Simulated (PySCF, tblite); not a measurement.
# C₅H₇BF₂OSi: geometry, infrared bands and NMR shifts

What infrared bands and NMR shifts should C₅H₇BF₂OSi (`FB(F)c1ccc(C[SiH3])o1`) show?

Programs: tblite 0.8.0 and PySCF 2.14.0, with density-fitted response routines of our own. Each step states its level of theory. These are calculated values for one molecule in the gas phase, unless marked as measured. Atoms are numbered from 0 throughout.

## 1. The starting structure

17 atoms, charge 0, multiplicity 1; geometry from: force field or distance geometry start.

Bonds of the start (Å): F0–B1 1.44, B1–F2 1.48, B1–C3 1.57, C3–C4 1.39, C4–C5 1.38, C5–C6 1.36, C6–C7 1.48, C7–Si8 1.85, C6–O9 1.32, O9–C3 1.33, C4–H10 1.10, C5–H11 1.10, C7–H12 1.12, C7–H13 1.12, Si8–H14 1.49, Si8–H15 1.46, Si8–H16 1.47.

## 2. Optimising the geometry with GFN2-xTB

The job: settings as JSON, then the geometry in Å.

```
{"job": {"kind": "relax", "xc": "GFN2-xTB", "basis": "xTB"}, "charge": 0, "multiplicity": 1}
F      2.703400     2.704900    -0.794400
B      2.973300     1.329700    -0.467800
F      4.230900     1.119200     0.291000
C      1.774900     0.388700    -0.081200
C      1.673900    -0.979600    -0.300400
C      0.441500    -1.332500     0.210700
C     -0.134000    -0.215800     0.723800
C     -1.459200    -0.173600     1.385000
Si    -2.785600     0.156800     0.133500
O      0.680500     0.814900     0.551200
H      2.406300    -1.624800    -0.800100
H      0.085700    -2.367800     0.172300
H     -1.449000     0.627100     2.169800
H     -1.615200    -1.184500     1.847400
H     -4.055400    -0.327000     0.735600
H     -2.542900    -0.534300    -1.127900
H     -2.936300     1.610900    -0.008900
```

Run with:

```console
OMP_NUM_THREADS=1 python probes_run.py task.json out
```

The driver reads the jobs from task.json and runs them one after another.

Log:

```text
step      E/eV     max force
  0    -838.55873    3.819
  1    -839.20630    2.601
  2    -839.46021    2.698
  3    -839.57290    1.092
  4    -839.62982    0.567
  5    -839.66061    0.518
  6    -839.67289    0.317
  7    -839.68374    0.226
  8    -839.69254    0.276
  9    -839.70372    0.334
 10    -839.71416    0.306
 11    -839.72419    0.261
 12    -839.73357    0.275
 13    -839.74321    0.257
 14    -839.75441    0.312
 15    -839.76816    0.333
 16    -839.78235    0.241
 17    -839.79495    0.309
 18    -839.80704    0.304
 19    -839.81770    0.227
 20    -839.82562    0.221
 21    -839.83248    0.219
 22    -839.83761    0.486
 23    -839.84623    0.265
 24    -839.85619    0.204
 25    -839.86497    0.260
 26    -839.87241    0.218
 27    -839.88142    0.222
 28    -839.88979    0.187
 29    -839.89456    0.242
 30    -839.89624    0.317
 31    -839.90138    0.135
 32    -839.90457    0.132
 33    -839.90868    0.130
 34    -839.91122    0.136
 35    -839.91383    0.121
 36    -839.91634    0.092
 37    -839.91769    0.062
 38    -839.91864    0.073
 39    -839.91951    0.076
 40    -839.92048    0.065
 41    -839.92154    0.102
 42    -839.92261    0.118
 43    -839.92362    0.097
 44    -839.92449    0.058
 45    -839.92516    0.053
 46    -839.92577    0.063
 47    -839.92651    0.083
 48    -839.92748    0.079
 49    -839.92851    0.067
 50    -839.92929    0.066
 51    -839.92977    0.056
 52    -839.93015    0.052
 53    -839.93054    0.057
 54    -839.93096    0.057
 55    -839.93135    0.045
 56    -839.93172    0.049
 57    -839.93211    0.050
 58    -839.93257    0.069
 59    -839.93310    0.069
 60    -839.93373    0.078
 61    -839.93453    0.090
 62    -839.93550    0.082
 63    -839.93646    0.086
 64    -839.93718    0.074
 65    -839.93765    0.044
 66    -839.93808    0.055
 67    -839.93857    0.053
 68    -839.93904    0.051
 69    -839.93943    0.047
 70    -839.93976    0.044
 71    -839.94010    0.051
 72    -839.94054    0.063
 73    -839.94103    0.066
 74    -839.94155    0.058
 75    -839.94203    0.053
 76    -839.94245    0.047
 77    -839.94277    0.043
 78    -839.94301    0.039
 79    -839.94318    0.031
 80    -839.94333    0.030
 81    -839.94345    0.030
 82    -839.94355    0.026
 83    -839.94363    0.023
 84    -839.94371    0.025
 85    -839.94380    0.026
 86    -839.94393    0.028
 87    -839.94410    0.044
 88    -839.94433    0.053
 89    -839.94462    0.050
 90    -839.94496    0.048
 91    -839.94530    0.037
 92    -839.94555    0.033
 93    -839.94571    0.030
 94    -839.94586    0.032
 95    -839.94609    0.039
 96    -839.94643    0.050
 97    -839.94681    0.057
 98    -839.94717    0.049
 99    -839.94742    0.037
100    -839.94760    0.029
101    -839.94771    0.029
102    -839.94791    0.030
103    -839.94804    0.021
104    -839.94813    0.018
105    -839.94817    0.016
106    -839.94820    0.013
107    -839.94823    0.014
108    -839.94826    0.013
109    -839.94830    0.014
110    -839.94832    0.012
111    -839.94834    0.007
```

Along the way: (not every step is listed)

```csv
step,energy from step 0 (eV),largest force (eV/Å)
0,0.0000,3.8191
1,-0.6476,2.6014
2,-0.9015,2.6978
3,-1.0142,1.0917
4,-1.0711,0.5672
5,-1.1019,0.5177
6,-1.1142,0.3166
7,-1.1250,0.2259
8,-1.1338,0.2764
17,-1.2362,0.3087
26,-1.3137,0.2183
35,-1.3551,0.1206
44,-1.3658,0.0576
53,-1.3718,0.0566
62,-1.3768,0.0821
71,-1.3814,0.0510
80,-1.3846,0.0302
89,-1.3859,0.0498
98,-1.3884,0.0489
106,-1.3895,0.0132
107,-1.3895,0.0136
108,-1.3895,0.0127
109,-1.3896,0.0139
110,-1.3896,0.0121
111,-1.3896,0.0075
```

Distances of close pairs at the start and the end, largest changes first:

```csv
bond,before (Å),after (Å),change (Å)
B1–F2,1.484,1.325,-0.158
F0–B1,1.439,1.322,-0.117
C7–Si8,1.853,1.920,+0.067
B1–C3,1.572,1.526,-0.046
C7–H13,1.123,1.088,-0.035
C3–O9,1.334,1.368,+0.035
C7–H12,1.121,1.089,-0.032
C4–H10,1.097,1.071,-0.025
```

The next job starts from the end point, and lists it.

## 3. Vibrational analysis with GFN2-xTB

The job: settings as JSON, then the geometry in Å.

```
{"job": {"kind": "ir", "xc": "GFN2-xTB", "basis": "xTB"}, "charge": 0, "multiplicity": 1}
F      2.617603     2.769574    -0.053337
B      2.776032     1.483506    -0.314722
F      3.926050     1.183151    -0.901175
C      1.742224     0.411593     0.016193
C      1.764603    -0.955825    -0.191386
C      0.560061    -1.470180     0.307138
C     -0.139615    -0.394063     0.801407
C     -1.485581    -0.301434     1.393337
Si    -2.745253     0.252646     0.054414
O      0.559014     0.730985     0.624939
H      2.564989    -1.500834    -0.649197
H      0.243632    -2.493088     0.314773
H     -1.477267     0.433585     2.197109
H     -1.768629    -1.265204     1.810958
H     -4.054166     0.337794     0.702757
H     -2.759567    -0.760330    -1.001871
H     -2.331129     1.550155    -0.471783
```

Log:

```text
mode    cm-1     km/mol
  1      26.6      0.60
  2      59.2      0.08
  3      91.1      0.25
  4      97.0      0.27
  5     115.8      0.02
  6     135.6      0.46
  7     282.4      5.79
  8     307.8      7.53
  9     329.3      5.48
 10     422.7      1.95
 11     501.8     64.63
 12     506.8     25.29
 13     513.2     27.01
 14     576.7     27.97
 15     621.5      4.37
 16     641.0     17.79
 17     710.4     24.53
 18     741.5     33.79
 19     759.0     65.46
 20     775.3    245.84
 21     781.3    370.77
 22     791.3    144.02
 23     815.5     25.67
 24     852.5      1.56
 25     914.2     38.88
 26     990.1     19.58
 27    1044.3     39.29
 28    1069.1     38.42
 29    1120.7     71.15
 30    1171.1     42.62
 31    1193.5    125.84
 32    1253.5    339.91
 33    1272.1     33.77
 34    1315.7    483.42
 35    1389.2      7.84
 36    1433.1    143.58
 37    1469.7    400.95
 38    1560.7     61.79
 39    2273.4    250.50
 40    2275.9    323.99
 41    2304.0    238.82
 42    2999.0     18.96
 43    3017.2     19.51
 44    3178.5     10.43
 45    3188.4     12.87
```

Hardware: 1 thread of Arm Neoverse N1, shared host.

The strongest bands and the atoms that carry them (share of the mass-weighted mode):

```csv
cm⁻¹,km/mol,atoms
775,245.8,"H15 45 %, H16 44 %"
781,370.8,"H14 34 %, H15 30 %, H16 26 %"
1254,339.9,"B1 73 %, F2 14 %, F0 12 %"
1316,483.4,"B1 38 %, C3 29 %, C4 13 %"
1470,400.9,"C3 31 %, C6 21 %, C4 15 %"
2273,250.5,H15 96 %
2276,324.0,H14 96 %
2304,238.8,H16 97 %
```

## 4. NMR shieldings: PBE0/pcSseg-1

Settings changed since step 3:

```diff
@@ -1,2 +1,2 @@
-{"job": {"kind": "ir", "xc": "GFN2-xTB", "basis": "xTB"}, "charge": 0, "multiplicity": 1}
+{"job": {"kind": "nmr", "xc": "PBE0", "basis": "pcSseg-1"}, "charge": 0, "multiplicity": 1}
 F      2.617603     2.769574    -0.053337
```

With the program's defaults for keys left out, this is: GIAO PBE0/pcSseg-1 NMR shielding, non-relativistic, gas phase.

Log:

```text
coarse grid: 15744 points
cycle   1  E = -783.2300612766  dE =  1.569e+00  |g| = 7.314e-01  |ddm| = 3.889e+00
cycle   2  E = -783.1693773327  dE =  6.068e-02  |g| = 9.964e-01  |ddm| = 9.835e-01
cycle   3  E = -783.3232092608  dE = -1.538e-01  |g| = 7.863e-02  |ddm| = 5.335e-01
cycle   4  E = -783.3241472740  dE = -9.380e-04  |g| = 4.224e-02  |ddm| = 8.030e-02
cycle   5  E = -783.3244838452  dE = -3.366e-04  |g| = 1.425e-02  |ddm| = 3.836e-02
cycle   6  E = -783.3245220081  dE = -3.816e-05  |g| = 4.908e-03  |ddm| = 1.572e-02
cycle   7  E = -783.3245274933  dE = -5.485e-06  |g| = 7.005e-04  |ddm| = 4.316e-03
final grid: 151200 points
cycle   8  E = -783.3997742707  dE = -5.330e-05  |g| = 1.113e-02  |ddm| = 3.118e-02
cycle   9  E = -783.3997379875  dE =  3.628e-05  |g| = 1.796e-02  |ddm| = 1.714e-02
cycle  10  E = -783.3997960419  dE = -5.805e-05  |g| = 2.191e-03  |ddm| = 1.179e-02
cycle  11  E = -783.3997971526  dE = -1.111e-06  |g| = 3.556e-04  |ddm| = 2.266e-03
cycle  12  E = -783.3997971764  dE = -2.388e-08  |g| = 1.543e-04  |ddm| = 3.604e-04
cycle  13  E = -783.3997971820  dE = -5.510e-09  |g| = 3.134e-05  |ddm| = 1.426e-04
cycle  14  E = -783.3997971822  dE = -2.251e-10  |g| = 7.034e-06  |ddm| = 3.405e-05
converged SCF energy = -783.3997971822

GIAO shielding tensors (ppm)
atom      isotropic    diamagn.    paramagn.     s11        s22        s33       span
  0 F      266.049     468.530    -202.482    120.933    300.001    377.211    256.278
  1 B       80.605     194.896    -114.291     73.313     82.914     85.589     12.276
  2 F      273.312     465.561    -192.248    134.373    316.113    369.450    235.077
  3 C       37.066     253.428    -216.363    -24.172     31.610    103.758    127.930
  4 C       45.318     256.919    -211.602    -56.954     35.010    157.897    214.851
  5 C       73.689     255.881    -182.192     -2.595     69.616    154.047    156.642
  6 C       15.891     259.687    -243.796    -63.082     13.521     97.233    160.316
  7 C      171.861     250.749     -78.888    156.680    164.111    194.792     38.112
  8 Si     415.402     878.995    -463.594    379.650    408.224    458.331     78.682
  9 O       14.173     400.523    -386.350   -137.774    -62.248    242.542    380.316
 10 H       24.024      32.322      -8.297     22.336     23.410     26.327      3.991
 11 H       25.357      34.250      -8.893     22.763     25.492     27.816      5.053
 12 H       29.174      29.495      -0.321     24.797     27.775     34.949     10.152
 13 H       29.294      29.768      -0.474     24.516     28.289     35.076     10.560
 14 H       27.600      27.986      -0.386     24.578     24.776     33.446      8.868
 15 H       27.931      29.063      -1.132     24.354     26.813     32.626      8.273
 16 H       27.643      29.139      -1.497     23.514     27.316     32.098      8.584
```

Wall time 62 s (1 thread of Arm Neoverse N1, shared host); peak memory 0.94 GiB.

Shifts follow as δ = σ(reference) − σ, with reference shieldings (ppm) from runs at the same level and on the same kind of geometry: 1H TMS 31.72, 13C TMS 186.9, 29Si TMS 349.2, 19F CFCl3 170.9, 17O H2O 336.1, 11B BF3·OEt2 100.1. The references are single molecules in the gas phase, so shifts against H2O, NH3, PH3, H3PO4 or CFCl3 are not on the usual liquid scales and can be off by tens of ppm. Atoms listed in one row are averaged.

```csv
atoms,environment,σ (ppm),δ (ppm),δ scaled to CDCl3
C6,substituted aromatic carbon next to the ring oxygen,15.9,171.0,165.0
C3,substituted aromatic carbon next to the ring oxygen,37.1,149.9,144.3
C4,aromatic CH,45.3,141.6,136.3
C5,aromatic CH,73.7,113.2,108.6
C7,"sp3 CH2 bonded to Si, on an aromatic ring",171.9,15.1,12.8
H10,hydrogen on an aromatic CH,24.02,7.69,7.36
H11,hydrogen on an aromatic CH,25.36,6.36,6.10
"H14, H15, H16",hydrogen on a silicon bonded to C,27.72,3.99,–
"H12, H13","hydrogen on an sp3 CH2 bonded to Si, on an aromatic ring",29.23,2.48,2.45
"F0, F2",fluorine bonded to B,269.7,-98.7,–
B1,"boron bonded to C, 2 F",80.6,19.5,–
Si8,"silicon bonded to C, 3 H",415.4,-66.2,–
O9,aromatic ring oxygen,14.2,321.9,–
```

The scaled column applies a straight-line fit of computed shieldings to shifts measured in CDCl3, and one for carbons that bear F (root-mean-square error 0.16 ppm for H, 1.9 ppm for C).

The run also stored atomic charges by several schemes (e):

```csv
atoms,Mulliken,IAO,Hirshfeld,ESP fit
"F0, F2",-0.29,-0.32,-0.15,-0.30
B1,0.71,0.69,0.28,0.71
C3,-0.01,-0.06,-0.05,-0.12
C4,-0.10,-0.15,-0.06,-0.21
C5,-0.15,-0.25,-0.09,-0.29
C6,0.12,0.21,0.09,0.31
C7,-0.41,-0.55,-0.15,-0.50
Si8,0.52,0.62,0.33,0.50
O9,-0.38,-0.22,-0.05,-0.19
```

Mayer bond orders: F0–B1 1.13, B1–F2 1.10, B1–C3 1.03, C3–C4 1.49, C4–C5 1.32, C5–C6 1.48, C6–C7 1.05, C7–Si8 0.87, C6–O9 1.10, O9–C3 0.99.

Ring of atoms C3, C4, C5, C6, O9: NICS(0) -10.8, NICS(1) -10.1, NICS(1)zz -24.9 ppm (means of both faces).

## 5. Results

```
                                                                 quantity                                 value
                                strongest single infrared mode (GFN2-xTB)                 1316 cm⁻¹, 483 km/mol
                                             zero-point energy (GFN2-xTB)                         68.5 kcal/mol
                                   13C shifts against TMS (PBE0/pcSseg-1)  171.0, 149.9, 141.6, 113.2, 15.1 ppm
   1H shifts against TMS (PBE0/pcSseg-1, means over atoms taken as alike)            7.69, 6.36, 3.99, 2.48 ppm
19F shifts against CFCl3 (PBE0/pcSseg-1, means over atoms taken as alike)                             -98.7 ppm
                              11B shifts against BF3·OEt2 (PBE0/pcSseg-1)                              19.5 ppm
                                  29Si shifts against TMS (PBE0/pcSseg-1)                             -66.2 ppm
                                   17O shifts against H2O (PBE0/pcSseg-1)                             321.9 ppm
```

**Reading.** Over 111 steps the energy fell by 1.390 eV; of the close pairs, B1–F2 changed most, 1.484 to 1.325 Å. No mode is imaginary among the 45: a minimum at this level. The strongest single mode, at 1316 cm⁻¹, is carried by B1, C3, C4. Unscaled tight-binding wavenumbers are off by several per cent, some by more. Its intensities can rank the bands wrongly. At PBE0/pcSseg-1: The widest tensor belongs to O9: span 380 ppm, with a paramagnetic part of -386 ppm. NICS(1)zz of -25 ppm above the planar ring from C3 marks a diatropic (aromatic) ring current.
